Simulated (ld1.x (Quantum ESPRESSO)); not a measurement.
# Platinum: generating and testing a TM potential, part 2 of 2

Do these settings give a usable potential? It is generated, then checked for transferability, scattering, ghosts and hardness.

ld1.x (Quantum ESPRESSO) 7.5; PBE, scalar-relativistic. Step numbers count through all parts.

### Step 3. Configuration tests

The input, Pt.test.in:

```
 &input
   title='Pt', zed=78., rel=1, dft='PBE', iswitch=2,
   config='[Xe] 4f14 5d9 6s1 6p0'
 /
 &test
   file_pseudo='Pt.UPF', nconf=8,
   configts(1)='5s2 5p6 5d9 6s1 6p0',
   configts(2)='5s2 5p6 5d9 6s0 6p0',
   configts(3)='5s2 5p6 5d8 6s0 6p0',
   configts(4)='5s2 5p6 5d7 6s0 6p0',
   configts(5)='5s2 5p6 5d8 6s1 6p1',
   configts(6)='5s2 5p6 5d8 6s1 6p0',
   configts(7)='5s2 5p6 5d6 6s0 6p0',
   configts(8)='5s2 5p6 5d10 6s0 6p0'
 /
```

Command:

```
ld1.x < Pt.test.in > Pt.test.out
```

Pt.test.out, the pseudopotential blocks, each with the warnings that came before it:

```text
     Warning: n=1, l=0 expected 0 nodes, found 1
     ---------------------- Testing the pseudopotential ----------------------

     Pt
     scalar relativistic calculation

     atomic number is 78.00   valence charge is 18.00
     dft =PBE   lsd =0 sic =0 latt =0  beta=0.20 tr2=1.0E-14
     mesh =1277 r(mesh) =  98.81913 xmin = -7.00 dx = 0.01250

     n l     nl             e AE (Ry)        e PS (Ry)    De AE-PS (Ry)
     1 0     5S   1( 2.00)       -7.48353       -7.48357        0.00004
     2 1     5P   1( 6.00)       -4.11726       -4.11726       -0.00000
     3 2     5D   1( 9.00)       -0.45135       -0.45135        0.00000
     2 0     6S   1( 1.00)       -0.41593       -0.45154        0.03561  !
     3 1     6P   1( 0.00)       -0.06177       -0.05868       -0.00308

     eps = 4.5E-15  iter = 16

     Etot =  -36827.040744 Ry,  -18413.520372 Ha, -501057.414987 eV
     Etotps =  -263.044808 Ry,    -131.522404 Ha,   -3578.906931 eV

     Ekin =      75.423518 Ry,      37.711759 Ha,    1026.189239 eV
     Encl =    -455.874906 Ry,    -227.937453 Ha,   -6202.494076 eV
     Ehrt =     204.053238 Ry,     102.026619 Ha,    2776.285742 eV
     Ecxc =     -48.574197 Ry,     -24.287098 Ha,    -660.885617 eV
     (Ecc =     -20.057934 Ry,     -10.028967 Ha,    -272.902097 eV)
     Epseu=     -38.072461 Ry,     -19.036230 Ha,    -518.002220 eV

     ---------------------- End of pseudopotential test ----------------------

     ---------------------- Testing the pseudopotential ----------------------

     Pt
     scalar relativistic calculation

     atomic number is 78.00   valence charge is 18.00
     dft =PBE   lsd =0 sic =0 latt =0  beta=0.20 tr2=1.0E-14
     mesh =1277 r(mesh) =  98.81913 xmin = -7.00 dx = 0.01250

     n l     nl             e AE (Ry)        e PS (Ry)    De AE-PS (Ry)
     1 0     5S   1( 2.00)       -8.08868       -8.12985        0.04117  !
     2 1     5P   1( 6.00)       -4.72626       -4.76262        0.03635  !
     3 2     5D   1( 9.00)       -1.05131       -1.07714        0.02583  !
     2 0     6S   1( 0.00)       -0.94666       -1.01467        0.06801  !
     3 1     6P   1( 0.00)       -0.48931       -0.50078        0.01147  !

     eps = 3.6E-17  iter =  9

     Etot =  -36826.365005 Ry,  -18413.182502 Ha, -501048.221089 eV
     Etotps =  -262.317733 Ry,    -131.158866 Ha,   -3569.014576 eV
     dEtot_ae =       0.675739 Ry
     dEtot_ps =       0.727075 Ry,   Delta E=      -0.051336 Ry

     Ekin =      75.739093 Ry,      37.869547 Ha,    1030.482861 eV
     Encl =    -444.346280 Ry,    -222.173140 Ha,   -6045.639119 eV
     Ehrt =     192.890553 Ry,      96.445277 Ha,    2624.409677 eV
     Ecxc =     -48.070507 Ry,     -24.035254 Ha,    -654.032569 eV
     (Ecc =     -20.057934 Ry,     -10.028967 Ha,    -272.902097 eV)
     Epseu=     -38.530593 Ry,     -19.265297 Ha,    -524.235426 eV

     ---------------------- End of pseudopotential test ----------------------

     ---------------------- Testing the pseudopotential ----------------------

     Pt
     scalar relativistic calculation

     atomic number is 78.00   valence charge is 18.00
     dft =PBE   lsd =0 sic =0 latt =0  beta=0.20 tr2=1.0E-14
     mesh =1277 r(mesh) =  98.81913 xmin = -7.00 dx = 0.01250

     n l     nl             e AE (Ry)        e PS (Ry)    De AE-PS (Ry)
     1 0     5S   1( 2.00)       -9.02316       -9.07419        0.05103  !
     2 1     5P   1( 6.00)       -5.64791       -5.69406        0.04614  !
     3 2     5D   1( 8.00)       -1.90197       -1.93668        0.03470  !
     2 0     6S   1( 0.00)       -1.62679       -1.72800        0.10121  !
     3 1     6P   1( 0.00)       -1.05468       -1.07074        0.01606  !

     eps = 5.2E-15  iter =  9

     Etot =  -36824.897554 Ry,  -18412.448777 Ha, -501028.255408 eV
     Etotps =  -260.819671 Ry,    -130.409836 Ha,   -3548.632406 eV
     dEtot_ae =       2.143189 Ry
     dEtot_ps =       2.225137 Ry,   Delta E=      -0.081947 Ry

     Ekin =      74.149658 Ry,      37.074829 Ha,    1008.857497 eV
     Encl =    -427.433440 Ry,    -213.716720 Ha,   -5815.528211 eV
     Ehrt =     177.863703 Ry,      88.931851 Ha,    2419.958960 eV
     Ecxc =     -47.169175 Ry,     -23.584587 Ha,    -641.769320 eV
     (Ecc =     -20.057934 Ry,     -10.028967 Ha,    -272.902097 eV)
     Epseu=     -38.230418 Ry,     -19.115209 Ha,    -520.151332 eV

     ---------------------- End of pseudopotential test ----------------------

     ---------------------- Testing the pseudopotential ----------------------

     Pt
     scalar relativistic calculation

     atomic number is 78.00   valence charge is 18.00
     dft =PBE   lsd =0 sic =0 latt =0  beta=0.20 tr2=1.0E-14
     mesh =1277 r(mesh) =  98.81913 xmin = -7.00 dx = 0.01250

     n l     nl             e AE (Ry)        e PS (Ry)    De AE-PS (Ry)
     1 0     5S   1( 2.00)      -10.07200      -10.13129        0.05929  !
     2 1     5P   1( 6.00)       -6.67718       -6.73211        0.05493  !
     3 2     5D   1( 7.00)       -2.84915       -2.89108        0.04193  !
     2 0     6S   1( 0.00)       -2.37844       -2.52199        0.14355  !
     3 1     6P   1( 0.00)       -1.70109       -1.71974        0.01865  !

     eps = 7.0E-15  iter = 11

     Etot =  -36822.529665 Ry,  -18411.264833 Ha, -500996.038641 eV
     Etotps =  -258.412852 Ry,    -129.206426 Ha,   -3515.885959 eV
     dEtot_ae =       4.511078 Ry
     dEtot_ps =       4.631956 Ry,   Delta E=      -0.120878 Ry

     Ekin =      71.910757 Ry,      35.955379 Ha,     978.395698 eV
     Encl =    -408.553300 Ry,    -204.276650 Ha,   -5558.650828 eV
     Ehrt =     162.073973 Ry,      81.036987 Ha,    2205.128745 eV
     Ecxc =     -46.122322 Ry,     -23.061161 Ha,    -627.526158 eV
     (Ecc =     -20.057934 Ry,     -10.028967 Ha,    -272.902097 eV)
     Epseu=     -37.721960 Ry,     -18.860980 Ha,    -513.233416 eV

     ---------------------- End of pseudopotential test ----------------------

     Warning: n=2, l=1 expected 0 nodes, found 1
     ---------------------- Testing the pseudopotential ----------------------

     Pt
     scalar relativistic calculation

     atomic number is 78.00   valence charge is 18.00
     dft =PBE   lsd =0 sic =0 latt =0  beta=0.20 tr2=1.0E-14
     mesh =1277 r(mesh) =  98.81913 xmin = -7.00 dx = 0.01250

     n l     nl             e AE (Ry)        e PS (Ry)    De AE-PS (Ry)
     1 0     5S   1( 2.00)       -7.83386       -7.83264       -0.00122
     2 1     5P   1( 6.00)       -4.45626       -4.45659        0.00033
     3 2     5D   1( 8.00)       -0.73195       -0.73467        0.00272
     2 0     6S   1( 1.00)       -0.58012       -0.63045        0.05033  !
     3 1     6P   1( 1.00)       -0.15448       -0.14894       -0.00554  !

     eps = 8.9E-15  iter = 22

     Etot =  -36826.558011 Ry,  -18413.279005 Ha, -501050.847068 eV
     Etotps =  -262.556282 Ry,    -131.278141 Ha,   -3572.260196 eV
     dEtot_ae =       0.482733 Ry
     dEtot_ps =       0.488526 Ry,   Delta E=      -0.005793 Ry

     Ekin =      74.340369 Ry,      37.170185 Ha,    1011.452250 eV
     Encl =    -449.602153 Ry,    -224.801076 Ha,   -6117.148917 eV
     Ehrt =     198.525555 Ry,      99.262777 Ha,    2701.077777 eV
     Ecxc =     -48.107793 Ry,     -24.053896 Ha,    -654.539862 eV
     (Ecc =     -20.057934 Ry,     -10.028967 Ha,    -272.902097 eV)
     Epseu=     -37.712261 Ry,     -18.856130 Ha,    -513.101444 eV

     ---------------------- End of pseudopotential test ----------------------

     ---------------------- Testing the pseudopotential ----------------------

     Pt
     scalar relativistic calculation

     atomic number is 78.00   valence charge is 18.00
     dft =PBE   lsd =0 sic =0 latt =0  beta=0.20 tr2=1.0E-14
     mesh =1277 r(mesh) =  98.81913 xmin = -7.00 dx = 0.01250

     n l     nl             e AE (Ry)        e PS (Ry)    De AE-PS (Ry)
     1 0     5S   1( 2.00)       -8.31551       -8.31432       -0.00119
     2 1     5P   1( 6.00)       -4.93925       -4.93965        0.00040
     3 2     5D   1( 8.00)       -1.21272       -1.21636        0.00364
     2 0     6S   1( 1.00)       -1.02650       -1.08621        0.05971  !
     3 1     6P   1( 0.00)       -0.53658       -0.53598       -0.00060

     eps = 7.4E-16  iter = 15

     Etot =  -36826.219990 Ry,  -18413.109995 Ha, -501046.248059 eV
     Etotps =  -262.221841 Ry,    -131.110921 Ha,   -3567.709905 eV
     dEtot_ae =       0.820754 Ry
     dEtot_ps =       0.822966 Ry,   Delta E=      -0.002212 Ry

     Ekin =      74.167518 Ry,      37.083759 Ha,    1009.100484 eV
     Encl =    -440.948549 Ry,    -220.474275 Ha,   -5999.410643 eV
     Ehrt =     190.106234 Ry,      95.053117 Ha,    2586.527082 eV
     Ecxc =     -47.805048 Ry,     -23.902524 Ha,    -650.420813 eV
     (Ecc =     -20.057934 Ry,     -10.028967 Ha,    -272.902097 eV)
     Epseu=     -37.741996 Ry,     -18.870998 Ha,    -513.506015 eV

     ---------------------- End of pseudopotential test ----------------------

     ---------------------- Testing the pseudopotential ----------------------

     Pt
     scalar relativistic calculation

     atomic number is 78.00   valence charge is 18.00
     dft =PBE   lsd =0 sic =0 latt =0  beta=0.20 tr2=1.0E-14
     mesh =1277 r(mesh) =  98.81913 xmin = -7.00 dx = 0.01250

     n l     nl             e AE (Ry)        e PS (Ry)    De AE-PS (Ry)
     1 0     5S   1( 2.00)      -11.21341      -11.27960        0.06619  !
     2 1     5P   1( 6.00)       -7.79279       -7.85584        0.06305  !
     3 2     5D   1( 6.00)       -3.87548       -3.92302        0.04754  !
     2 0     6S   1( 0.00)       -3.18993       -3.38828        0.19835  !
     3 1     6P   1( 0.00)       -2.41356       -2.43366        0.02010  !

     eps = 7.7E-15  iter =  8

     Etot =  -36819.174261 Ry,  -18409.587130 Ha, -500950.386034 eV
     Etotps =  -255.011690 Ry,    -127.505845 Ha,   -3469.610800 eV
     dEtot_ae =       7.866483 Ry
     dEtot_ps =       8.033118 Ry,   Delta E=      -0.166635 Ry

     Ekin =      69.042517 Ry,      34.521259 Ha,     939.371305 eV
     Encl =    -388.105598 Ry,    -194.052799 Ha,   -5280.445666 eV
     Ehrt =     146.003791 Ry,      73.001896 Ha,    1986.482781 eV
     Ecxc =     -44.959414 Ry,     -22.479707 Ha,    -611.703986 eV
     (Ecc =     -20.057934 Ry,     -10.028967 Ha,    -272.902097 eV)
     Epseu=     -36.992987 Ry,     -18.496494 Ha,    -503.315234 eV

     ---------------------- End of pseudopotential test ----------------------

     ---------------------- Testing the pseudopotential ----------------------

     Pt
     scalar relativistic calculation

     atomic number is 78.00   valence charge is 18.00
     dft =PBE   lsd =0 sic =0 latt =0  beta=0.20 tr2=1.0E-14
     mesh =1277 r(mesh) =  98.81913 xmin = -7.00 dx = 0.01250

     n l     nl             e AE (Ry)        e PS (Ry)    De AE-PS (Ry)
     1 0     5S   1( 2.00)       -7.30575       -7.33430        0.02855  !
     2 1     5P   1( 6.00)       -3.94931       -3.97356        0.02425  !
     3 2     5D   1(10.00)       -0.32789       -0.34241        0.01452  !
     2 0     6S   1( 0.00)       -0.35939       -0.40006        0.04067  !
     3 1     6P   1( 0.00)       -0.04081       -0.04341        0.00260

     eps = 2.0E-15  iter =  9

     Etot =  -36827.042042 Ry,  -18413.521021 Ha, -501057.432653 eV
     Etotps =  -263.015185 Ry,    -131.507592 Ha,   -3578.503891 eV
     dEtot_ae =      -0.001298 Ry
     dEtot_ps =       0.029623 Ry,   Delta E=      -0.030921 Ry

     Ekin =      76.664750 Ry,      38.332375 Ha,    1043.077062 eV
     Encl =    -458.628725 Ry,    -229.314363 Ha,   -6239.961693 eV
     Ehrt =     206.377538 Ry,     103.188769 Ha,    2807.909453 eV
     Ecxc =     -48.781654 Ry,     -24.390827 Ha,    -663.708216 eV
     (Ecc =     -20.057934 Ry,     -10.028967 Ha,    -272.902097 eV)
     Epseu=     -38.647094 Ry,     -19.323547 Ha,    -525.820496 eV

     ---------------------- End of pseudopotential test ----------------------
```

Energies count from the reference configuration 5s2 5p6 5d9 6s1 6p0; the error is all-electron less pseudo. A star marks tests that logged a warning.

| valence configuration | charge | ΔE all-electron (eV) | error AE − PS (meV) |
| --- | --- | --- | --- |
| 5s2 5p6 5d9 6s0 6p0 | +1 | 9.194 | -698 |
| 5s2 5p6 5d8 6s0 6p0 | +2 | 29.160 | -1115 |
| 5s2 5p6 5d7 6s0 6p0 | +3 | 61.376 | -1645 |
| 5s2 5p6 5d8 6s1 6p1 * | 0 | 6.568 | -79 |
| 5s2 5p6 5d8 6s1 6p0 | +1 | 11.167 | -30 |
| 5s2 5p6 5d6 6s0 6p0 | +4 | 107.029 | -2267 |
| 5s2 5p6 5d10 6s0 6p0 | 0 | -0.018 | -421 |

### Step 4. Logarithmic derivatives

Taken from the files of the generation run. The phase is arctan(r·u′/u) with u = r·R, unwrapped, with energies in Ry. A pole is an energy at which the radial function vanishes at the test radius. The pseudo phase is shifted by a multiple of π to meet the all-electron one at the reference energy. Levels narrower than the energy grid can be missing from the poles. The last column is the largest difference on the grid between −1 and +1 Ry.

| channel | radius (bohr) | reference (Ry) | poles AE | poles PS | window around the reference with phases within 0.05 rad (Ry) | largest difference near zero (rad) |
| --- | --- | --- | --- | --- | --- | --- |
| s | 2.40 | -7.48 | -7.46, 2.62 | -7.46, 1.72 | below -1.0 | 0.213 |
| p | 2.40 | -4.12 | -4.03, 4.66 | -4.03, 4.78 | below 0.4 | 0.099 |
| d | 2.40 | -0.45 | 0.14 | 0.14 | below 2.6 | 0.004 |

Phases (rad) along the scan:

```tsv
E (Ry)	s AE	s PS	p AE	p PS
-9.00	1.418	1.419	1.424	1.424
-8.52	1.412	1.412	1.419	1.419
-8.04	1.401	1.401	1.414	1.414
-7.56	1.307	1.307	1.408	1.408
-7.08	-1.728	-1.728	1.401	1.401
-6.60	-1.743	-1.742	1.392	1.393
-6.12	-1.754	-1.753	1.382	1.383
-5.64	-1.764	-1.764	1.369	1.369
-5.16	-1.777	-1.776	1.349	1.349
-4.68	-1.791	-1.790	1.304	1.305
-4.20	-1.808	-1.807	0.002	0.004
-3.72	-1.829	-1.828	-1.719	-1.718
-3.24	-1.856	-1.856	-1.771	-1.771
-2.76	-1.893	-1.893	-1.803	-1.802
-2.28	-1.946	-1.947	-1.835	-1.833
-1.80	-2.030	-2.033	-1.871	-1.869
-1.32	-2.180	-2.195	-1.920	-1.916
-0.84	-2.506	-2.575	-1.990	-1.983
-0.36	-3.252	-3.465	-2.103	-2.090
0.12	-4.017	-4.184	-2.311	-2.282
0.60	-4.356	-4.467	-2.758	-2.686
1.08	-4.513	-4.603	-3.530	-3.427
1.56	-4.602	-4.689	-4.092	-4.034
2.04	-4.661	-4.755	-4.353	-4.322
2.52	-4.704	-4.820	-4.488	-4.469
3.00	-4.740	-4.898	-4.569	-4.556
3.48	-4.771	-5.025	-4.625	-4.614
3.96	-4.802	-5.343	-4.666	-4.657
4.44	-4.833	-6.526	-4.699	-4.691
4.92	-4.869	-7.390	-4.727	-4.721
```

### Step 5. Plane-wave convergence, by spherical Bessel functions

This step uses the generator's waves and projectors in a separate script. Basis: spherical Bessel functions vanishing at 20 bohr, q² up to the cutoff; potential fixed at the reference.

All-electron valence levels (Ry): 5s -7.4835, 6s -0.4159, 5p -4.1173, 6p -0.0618, 5d -0.4513. The lowest levels of each channel (Ry) by cutoff; the last column sums, over occupied levels, occupation times the distance from the level at 400 Ry. A positive value at high cutoff is not a bound level.

```tsv
cutoff (Ry)	s #1	s #2	p #1	p #2	d #1	f #1	Σ f·Δε (mRy)
8	-6.7499	-0.3674	-2.7365	-0.0192	0.0427	0.1140	14286.5
21	-6.9723	-0.4515	-4.0781	-0.0570	-0.3723	0.1140	1972.8
45	-7.4278	-0.4520	-4.1168	-0.0588	-0.4516	0.1140	115.4
70	-7.4462	-0.4521	-4.1173	-0.0588	-0.4517	0.1140	74.9
110	-7.4806	-0.4522	-4.1173	-0.0588	-0.4517	0.1140	5.9
120	-7.4814	-0.4522	-4.1173	-0.0588	-0.4517	0.1140	4.2
180	-7.4832	-0.4522	-4.1173	-0.0588	-0.4517	0.1140	0.8
230	-7.4835	-0.4522	-4.1173	-0.0588	-0.4517	0.1140	0.2
400	-7.4835	-0.4522	-4.1173	-0.0588	-0.4517	0.1140	0.0
```

The sum stays within 10 mRy from 110 Ry and within 1 mRy from 180 Ry. The sum leaves out empty levels, which can need more. Ghost test: no level below the all-electron spectrum of its channel (s, p, d, f tested).

### Step 6. Outcome

This closing draws on all 2 parts.

| quantity | value |
| --- | --- |
| cutoffs for 10 and 1 mRy, occupied levels | 110 Ry and 180 Ry |
| bound ghosts | none found |
| largest miss of a reference level | 484 meV (6s) |
| largest test error (AE − PS) | -2267 meV, for 5s2 5p6 5d6 6s0 6p0 |
| largest phase difference near zero energy, channels read | 0.213 rad |

What this shows: Already in the reference configuration the 6s level is off by 484 meV; it has no partial wave or projector of its own. The worst unpolarised test, 5s2 5p6 5d6 6s0 6p0, is off by 2267 meV on 107.0 eV; by total energies transferability rates as poor. That test lies far up in energy; among those under 40 eV, nearer to bonding, the largest error is 1115 meV. The potential is hard: the looser tolerance needs 110 Ry. The slowest occupied level is 5s: taken alone it needs 180 Ry to come within 1 mRy, against 40 Ry for 5d. No bound ghost shows below the valence levels. Of the channels read, s scatters worst near zero energy, by up to 0.21 rad. In the s channel the atom's pole at 2.62 Ry sits lower, at 1.72 Ry, in the pseudo curve. These are tests on the free atom; a crystal test is still owed.

The calculation behind this took 1.8 s on one thread (processor not recorded).
